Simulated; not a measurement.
# LaP: band gap under strain, part 2 of 2

Plane waves, PAW. Earlier steps stand in the parts before.

## (8) +1.0 % strain along x alone: PBE

It is tetragonal, I4/mmm (No. 139); a = 4.296 Å, c = 6.136 Å in the conventional setting, 28.30 Å³ an atom. Around La lie 6 P at 3.04–3.07 Å; around P lie 6 La at 3.04–3.07 Å.

Input file input.yaml:

```yaml
crystal:
  lattice:
    - [0.0, 3.0374441023, 3.0374441023]
    - [3.0678185434, 0.0, 3.0374441023]
    - [3.0678185434, 3.0374441023, 0.0]
  atoms:
    - { symbol: La, position: [0.0, 0.0, 0.0] }
    - { symbol: P, position: [0.5, 0.5, 0.5] }
kpoints:
  mp_grid: { grid: [8, 8, 8] }
  band_path:
    path:
      - [0.0, 0.0, 0.0]
      - [0.5, 0.0, 0.5]
      - [0.625, 0.25, 0.625]
      - [0.375, 0.375, 0.75]
      - [0.5, 0.5, 0.5]
      - [0.5, 0.25, 0.75]
    npoints: 1
hamiltonian:
  xc: pbe
scf:
  occupations: { method: fermi_dirac, width: 0.02 }
  n_extra_bands: 4
output:
  forces: true
  stress: true
  eigenvalues: true
  write_density: true
  write_potential: true
  elf: true
  volumetric_format: npy
```

Started as:

```bash
$ dft run input.yaml --threads 4 --pin off --max-ram 4608MiB --backend cpu --events-out ev --progress --plain --runs-dir out
```

The log of the run:

```text
Warning: RAYON_NUM_THREADS=4 ignored (pool sized by the plan → 4); use --threads N
scf.n_extra_bands = 4 over 8 filled bands (N_el = 16.0): the run solves 12 bands
Engine: dft, aarch64-unknown-linux-gnu
Pseudopotentials: kind: paw
Pseudopotential: La, paw, valence charge 11, recommended cutoff 420 eV (normal), La.paw
Pseudopotential: P, paw, valence charge 5, recommended cutoff 420 eV (normal), P.paw
Functional definition: PBE
  parameter kappa = 0.804
  parameter beta = 0.06672455060314922
  exchange = pbe_x(kappa = kappa, mu = beta*pi^2/3)
  correlation = pbe_c(beta = beta)
Crystal: 2 atoms, lattice volume = 56.608 Å³
Basis set: ecut = 420 eV, 1091 PW (Γ), exchange–correlation on 60×60×60 points (8 copies of the dense FFT grid, shifted against one another)
Bands: 12, of which v1, the nominal top of the filled ones, is band 8 counted from 1 (7 counted from 0)
Symmetry: 16 space group operations
Space group: I4/mmm (ITA 139), of the structure as read, at distance tolerance 3.8e-5 Å
k-points: 59 of 512
Non-local potential: La, projectors of the file, l = 0: 3, l = 1: 2, l = 2: 2, l = 3: 3
Non-local potential: P, projectors of the file, l = 0: 2, l = 1: 2, l = 2: 2
PAW form: soft (Blöchl's): semilocal exchange-correlation on the pseudo side does not see the compensation charge
PAW one-centre angular grid: La, 590 points (default); XC on 64 Gauss nodes
PAW one-centre angular grid: P, 110 points (default); XC on 64 Gauss nodes
Initial density: superposition of atomic densities (neutral atoms: chi_scale 0, normalization atom), corrected by the library's trained network
Initial wavefunctions: pseudopotential atomic-orbital guess
Functional: x = pbe(κ = 0.804, μ = 0.2195149727645171), c = pbe(β = 0.06672455060314922)
SCF iter   1: F=—  HF=-7008.951980 eV  |F-HF|=—  |Δ(HF+E_count)|=         —  Δρ=9.30e-4  dr2=1.01e-3  ethr=1.77e-3  ⟨swp⟩=5.3  Hψ=3857  notcnv=0
preconditioner: auto → none  [insulator: Δε(μ)=0.057 eV  Ē_g=10.870 eV  σ=0.020 eV  W_gap=0.60  n_scr=14 (ndim 8)  ℏωp=18.5 eV  f_vac=0.000  D(μ)=0.14/eV (n_scr^D=0)  ε∞_Penn≈3.9]
SCF iter   2: F=—  HF=-7008.951104 eV  |F-HF|=—  |Δ(HF+E_count)|=   8.76e-4  Δρ=5.85e-4  dr2=3.65e-4  ethr=6.32e-6  ⟨swp⟩=3.1  Hψ=2112  notcnv=0
SCF iter   3: F=—  HF=-7008.951021 eV  |F-HF|=—  |Δ(HF+E_count)|=   8.29e-5  Δρ=2.13e-4  dr2=7.03e-6  ethr=2.28e-6  ⟨swp⟩=2.0  Hψ=1180  notcnv=0
SCF iter   4: F=—  HF=-7008.951045 eV  |F-HF|=—  |Δ(HF+E_count)|=   2.35e-5  Δρ=6.48e-5  dr2=9.01e-7  ethr=4.40e-8  ⟨swp⟩=2.0  Hψ=1168  notcnv=0
SCF iter   5: F=—  HF=-7008.951047 eV  |F-HF|=—  |Δ(HF+E_count)|=   2.90e-6  Δρ=1.74e-5  dr2=1.24e-7  ethr=5.63e-9  ⟨swp⟩=2.0  Hψ=1141  notcnv=0
SCF iter   6: F=-7008.951047 eV  HF=-7008.951047 eV  |F-HF|=7.14e-9  |Δ(HF+E_count)|=   3.10e-8  Δρ=8.38e-6  dr2=2.26e-8  ethr=6.25e-10  ⟨swp⟩=8.8  Hψ=4832  notcnv=0
SCF 1 converged in 6 iterations: F = -7008.951047 eV  dr2 = 2.26e-8
NSCF: frozen V_eff on 6 k-points
SCF converged after 6 iterations
Free energy (F): -7008.951047 eV
Harris-Foulkes:  -7008.951047 eV  (|F-HF|=7.14e-9)
Internal energy: -7008.950874 eV  (E = F + TS)
E sigma→0 (E₀):  -7008.950961 eV
Entropy (-TS):   -0.000174 eV (-0.087 meV/atom)
Fermi energy:    8.617219 eV
--- Per-component energies (eV) ---
  E_band       = -44.553652
  E_kinetic    = 260.096713
  E_local      = -404.806081  (includes V_loc(G=0)·N_el)
  E_nonlocal   = 129.718459
  E_hartree    = 124.943623
  E_xc         = -200.550579
  E_vxc        = -207.872881  (∫ρ·V_xc dr)
  E_paw        = -5986.061458  (= ΣΔE_a)
  E_vpaw       = -71.579278  (= ΣTr[D̂ρ^β])
  E_aug_tail   = 0.000003  (compensation charges beyond the density's cutoff)
  E_ewald      = -932.291554
  E_smearing   = -0.000174  (= −TS)
  E_closure    = -0.000000  (closes the sum)
  Σ components = -7008.951047   (vs F -7008.951047, Δ=0.00e0)
--- Forces (eV/Å), atoms counted from 1 ---
  atom   1  La     0.00000000     0.00000000     0.00000000
  atom   2  P      0.00000000    -0.00000000     0.00000000
  max |Σ_I F_I| component: 7.89e-31 eV/Å
--- Stress (GPa, compression-positive) ---
       -2.197101       0.000000       0.000000
        0.000000      -1.014249       0.000000
        0.000000       0.000000      -1.014249
  P = ⅓ Tr σ = -1.4085 GPa (-14.085 kbar)
--- Band table (eV; the first three rows and the last of 59) ---
  k-point 0: bands = ["-23.3018", "-6.8239", "-6.8239", "-6.8235", "-0.5134", "8.6422", "8.6714", "8.6714", "10.3270", "10.4070", "10.4070", "11.0829"]
  k-point 1: bands = ["-23.2959", "-6.9212", "-6.8310", "-6.8300", "-0.3248", "8.0072", "8.2523", "8.2689", "10.3569", "10.5498", "10.5899", "11.2672"]
  k-point 2: bands = ["-23.2816", "-7.1408", "-6.8486", "-6.8447", "0.1378", "6.8794", "7.6037", "7.6134", "10.4659", "10.9271", "10.9494", "11.4110"]
  k-point 58: bands = ["-23.2478", "-7.1359", "-7.1359", "-7.0355", "0.2009", "6.9885", "7.6180", "7.6180", "10.7045", "10.7045", "11.3879", "11.3879"]
```

Wall time 1.2 s (4 threads of Arm Neoverse V1, shared host); peak memory 0.37 GiB.

PBE: no gap; the band counted as the lowest empty one dips 0.10 eV below the top of the last filled one.

Levels at the named points, in eV from the top of band v (v: the last filled band by count, c: the next):

```
point    v−1      v      c   c+1
    Γ   0.00   0.00   1.66  1.74
    X  -0.27  -0.23  -0.10  2.65
    U  -1.08  -0.99   1.29  2.58
    K  -1.08  -0.99   1.29  2.58
    L  -1.69  -1.69   2.29  2.53
    W  -1.05  -1.05   2.03  2.03
```

Axes a, b and c in the maps are those of this run's conventional cell (a, b, c = 4.296, 4.296, 6.136 Å).

Density in a lattice plane of the grid's cell (edges 4.30 and 6.14 Å, at 0.000 of the third edge), which holds La and P.

Ten even steps from ' ' (0.03 e/Å³) to '@' (1.66 e/Å³):
```
%%@@@@**::              ::**@@@@
@@@@##==..              ..==##@@
**++--..                  ..--++
::....                      ....
....                          ..
......                      ....
--::::..                  ..::::
------::..              ..::----
..::----::..          ..::----::
  ..----::..          ..::----..
..::----::..          ..::----::
------::..              ..::----
--::::..                  ..::::
......                      ....
....                          ..
::....                      ....
**++--..                  ..--++
@@@@##==..              ..==##@@
%%@@@@**::              ::**@@@@
%%%%@@%%--..          ..--%%@@%%
```
Columns run along the first of these edges and rows up along the second, over one cell in 16 and 20 even steps from the bottom left corner. Atoms in the plane (fractional): La at (0.00, 0.00), P at (0.00, 0.50).

ELF in the same plane.

Values, 12 rows by 8 columns:
```
0.58 0.83 0.49 0.05 0.10 0.05 0.49 0.83
0.73 0.55 0.10 0.05 0.09 0.05 0.11 0.55
0.24 0.21 0.15 0.10 0.08 0.10 0.15 0.21
0.81 0.79 0.66 0.29 0.09 0.29 0.66 0.79
0.41 0.78 0.81 0.43 0.10 0.43 0.81 0.78
0.02 0.47 0.83 0.48 0.10 0.48 0.83 0.47
0.41 0.78 0.81 0.43 0.10 0.43 0.81 0.78
0.81 0.79 0.66 0.29 0.09 0.29 0.66 0.79
0.24 0.21 0.15 0.10 0.08 0.10 0.15 0.21
0.73 0.55 0.11 0.05 0.09 0.05 0.10 0.55
0.58 0.83 0.49 0.05 0.10 0.05 0.49 0.83
0.02 0.64 0.67 0.07 0.11 0.07 0.67 0.64
```
Columns run along the first of these edges and rows up along the second, over one cell in 8 and 12 even steps from the bottom left corner. Atoms in the plane (fractional): La at (0.00, 0.00), P at (0.00, 0.50).

Both are smooth fields of the valence electrons: close to the nuclei they are not physical.

Maxima of ELF outside the ion cores: 0.84 in the shell around P, 0.9 Å from P.

## (9) +1.0 % strain along x alone: r2SCAN

Edit input.yaml of step 8 so:

```diff
@@ -20,3 +20,3 @@
 hamiltonian:
-  xc: pbe
+  xc: r2scan
 scf:
@@ -28,5 +28 @@
   eigenvalues: true
-  write_density: true
-  write_potential: true
-  elf: true
-  volumetric_format: npy
```

Started as:

```bash
$ dft run input.yaml --threads 4 --pin off --max-ram 4608MiB --backend cpu --events-out ev --progress --plain --runs-dir out
```

The log of the run, shortened:

```text
Warning: RAYON_NUM_THREADS=4 ignored (pool sized by the plan → 4); use --threads N
scf.n_extra_bands = 4 over 8 filled bands (N_el = 16.0): the run solves 12 bands
[...]
Pseudopotentials: kind: paw
Pseudopotential: La, paw, valence charge 11, recommended cutoff 500 eV (meta_gga), La.paw
Pseudopotential: P, paw, valence charge 5, recommended cutoff 500 eV (meta_gga), P.paw
Functional definition: r2SCAN
[...]
Crystal: 2 atoms, lattice volume = 56.608 Å³
Basis set: ecut = 500 eV, 1443 PW (Γ), exchange–correlation on 128×128×128 points (64 copies of the dense FFT grid, shifted against one another)
Bands: 12, of which v1, the nominal top of the filled ones, is band 8 counted from 1 (7 counted from 0)
Symmetry: 16 space group operations
Space group: I4/mmm (ITA 139), of the structure as read, at distance tolerance 3.8e-5 Å
k-points: 59 of 512
[...]
SCF iter   1: F=—  HF=-7027.457234 eV  |F-HF|=—  |Δ(HF+E_count)|=         —  Δρ=7.77e-3  dr2=6.48e-2  dr2_τ=7.30e-3  ethr=1.77e-3  ⟨swp⟩=5.4  Hψ=3994  notcnv=0
[...]
SCF iter   6: F=-7027.483194 eV  HF=-7027.483194 eV  |F-HF|=2.43e-9  |Δ(HF+E_count)|=   5.45e-8  Δρ=5.54e-6  dr2=2.22e-8  dr2_τ=2.13e-9  ethr=6.25e-10  ⟨swp⟩=8.0  Hψ=4251  notcnv=0
[...]
NSCF: frozen V_eff on 6 k-points
SCF converged after 6 iterations
Free energy (F): -7027.483194 eV
[...]
E sigma→0 (E₀):  -7027.483156 eV
Entropy (-TS):   -0.000075 eV (-0.038 meV/atom)
Fermi energy:    8.684983 eV
[...]
--- Forces (eV/Å), atoms counted from 1 ---
  atom   1  La     0.00000000     0.00000000     0.00000000
  atom   2  P      0.00000000     0.00000000    -0.00000000
[...]
--- Stress (GPa, compression-positive) ---
       -1.662063       0.000000       0.000000
        0.000000      -0.385819      -0.000000
        0.000000       0.000000      -0.385819
  P = ⅓ Tr σ = -0.8112 GPa (-8.112 kbar)
--- Band table (eV; the first three rows and the last of 59) ---
  k-point 0: bands = ["-24.4101", "-7.5030", "-7.5030", "-7.5027", "-0.9586", "8.5951", "8.6271", "8.6271", "10.5368", "10.6186", "10.6186", "11.3330"]
[...]
```

Wall time 2.7 s (4 threads of Arm Neoverse V1, shared host); peak memory 0.52 GiB.

The r2SCAN gap is 0.12 eV and indirect (Γ to X), with 0.37 eV as the least direct one.

Stress along x, y, z: -1.66, -0.39, -0.39 GPa (compression positive).

## (10) +1.0 % strain along x alone: HSE06

Edit input.yaml of step 9 so:

```diff
@@ -9,3 +9,3 @@
 kpoints:
-  mp_grid: { grid: [8, 8, 8] }
+  mp_grid: { grid: [6, 6, 6] }
   band_path:
@@ -20,3 +20,3 @@
 hamiltonian:
-  xc: r2scan
+  xc: hse06
 scf:
```

Started as:

```bash
$ dft run input.yaml --threads 4 --pin off --max-ram 4608MiB --backend cpu --events-out ev --progress --plain --runs-dir out
```

The log of the run, shortened:

```text
Warning: output.stress: scf.convergence.dr2_threshold = 1e-7 eV (the SCF's general default) is looser than the 2e-10 eV advised for a printed stress (1e-10 eV for each atom of the cell: 2). What an SCF threshold leaves in a stress goes as its square root, and in the free energy as the [...]
Warning: output.stress: scf.exx.energy_threshold = 1e-6 eV is looser than the 2e-8 eV advised for a stress under a hybrid functional (1e-8 eV for each atom of the cell: 2). Every SCF of the exchange loop can meet its threshold on dr2 while the loop round them stops early: no threshold on [...]
Warning: RAYON_NUM_THREADS=4 ignored (pool sized by the plan → 4); use --threads N
scf.n_extra_bands = 4 over 8 filled bands (N_el = 16.0): the run solves 12 bands
[...]
Pseudopotentials: kind: paw
Pseudopotential: La, paw, valence charge 11, recommended cutoff 420 eV (normal), La.paw
Pseudopotential: P, paw, valence charge 5, recommended cutoff 420 eV (normal), P.paw
Functional definition: HSE06
[...]
Crystal: 2 atoms, lattice volume = 56.608 Å³
Basis set: ecut = 420 eV, 1091 PW (Γ), exchange–correlation on 60×60×60 points (8 copies of the dense FFT grid, shifted against one another)
[...]
hybrid outer 2: dexx = +7.305e-7 eV, tail = 2.17e-8 eV, Δε = 3.52e-3 eV (about 1.23e-4 eV left of the loop's levels)
NSCF: frozen V_eff on 6 k-points
hybrid SCF converged: 2 outer / 11 inner (+8 warm-up), last move |dexx| = 7.30e-7 eV, tail = 2.17e-8 eV
Stability not checked: this state was not tested for a lower state beside it, because the functional holds exact exchange (a hybrid, or Hartree-Fock), whose exchange loop this test does not read (fock_operator; see scf.lower_state_search)
Free energy (F): -7014.197117 eV
Frozen-core exchange: fock
[...]
E sigma→0 (E₀):  -7014.197082 eV
Entropy (-TS):   -0.000069 eV (-0.035 meV/atom)
Fermi energy:    8.606341 eV
[...]
--- Forces (eV/Å), atoms counted from 1 ---
  atom   1  La     0.00000000    -0.00000000     0.00000000
  atom   2  P      0.00000000     0.00000000     0.00000000
[...]
--- Stress (GPa, compression-positive) ---
       -2.471112       0.000000       0.000000
        0.000000      -1.210817       0.000000
        0.000000       0.000000      -1.210817
  P = ⅓ Tr σ = -1.6309 GPa (-16.309 kbar)
--- Band table (eV; the first three rows and the last of 30) ---
  k-point 0: bands = ["-26.1338", "-8.5090", "-8.5090", "-8.5057", "-1.9255", "8.4930", "8.5235", "8.5235", "10.6340", "10.7224", "10.7224", "11.4280"]
[...]
```

Run time: 53 s. Hardware: 4 threads of Arm Neoverse V1, shared host; peak memory 1.7 GiB.

Gap with HSE06: 0.17 eV, valence top at Γ, conduction bottom at (0.00, -0.50, -0.50). Least direct gap: 0.55 eV.

## (11) What strain did

The summary covers parts 1 to 2. Changes of volume or cell count from the first structure of part 1.

Least gap in eV (negative: overlap), with the change from the unstrained cell in brackets:

```
                      state  volume change (%)            PBE        r2SCAN         HSE06
                  no strain               +0.0          -0.11          0.11          0.16
+1.5 % strain along z alone               +1.5  -0.09 (+0.02)  0.13 (+0.02)  0.18 (+0.02)
+1.0 % strain along x alone               +1.0  -0.10 (+0.01)  0.12 (+0.01)  0.17 (+0.01)
```

**Reading.** The HSE06 gap hardly moves: by 0.022 eV at most. PBE and HSE06 differ by 0.26 eV on the unstrained gap, and by at most 0.00 eV on its change. Under +1.5 % strain along z alone and under +1.0 % strain along x alone PBE gives no gap, or under 0.02 eV, while HSE06 has one. Spin-orbit coupling is left out of the table, though the cell holds La (Z = 57); in an element this heavy it can shift bands and gaps by tenths of an eV.
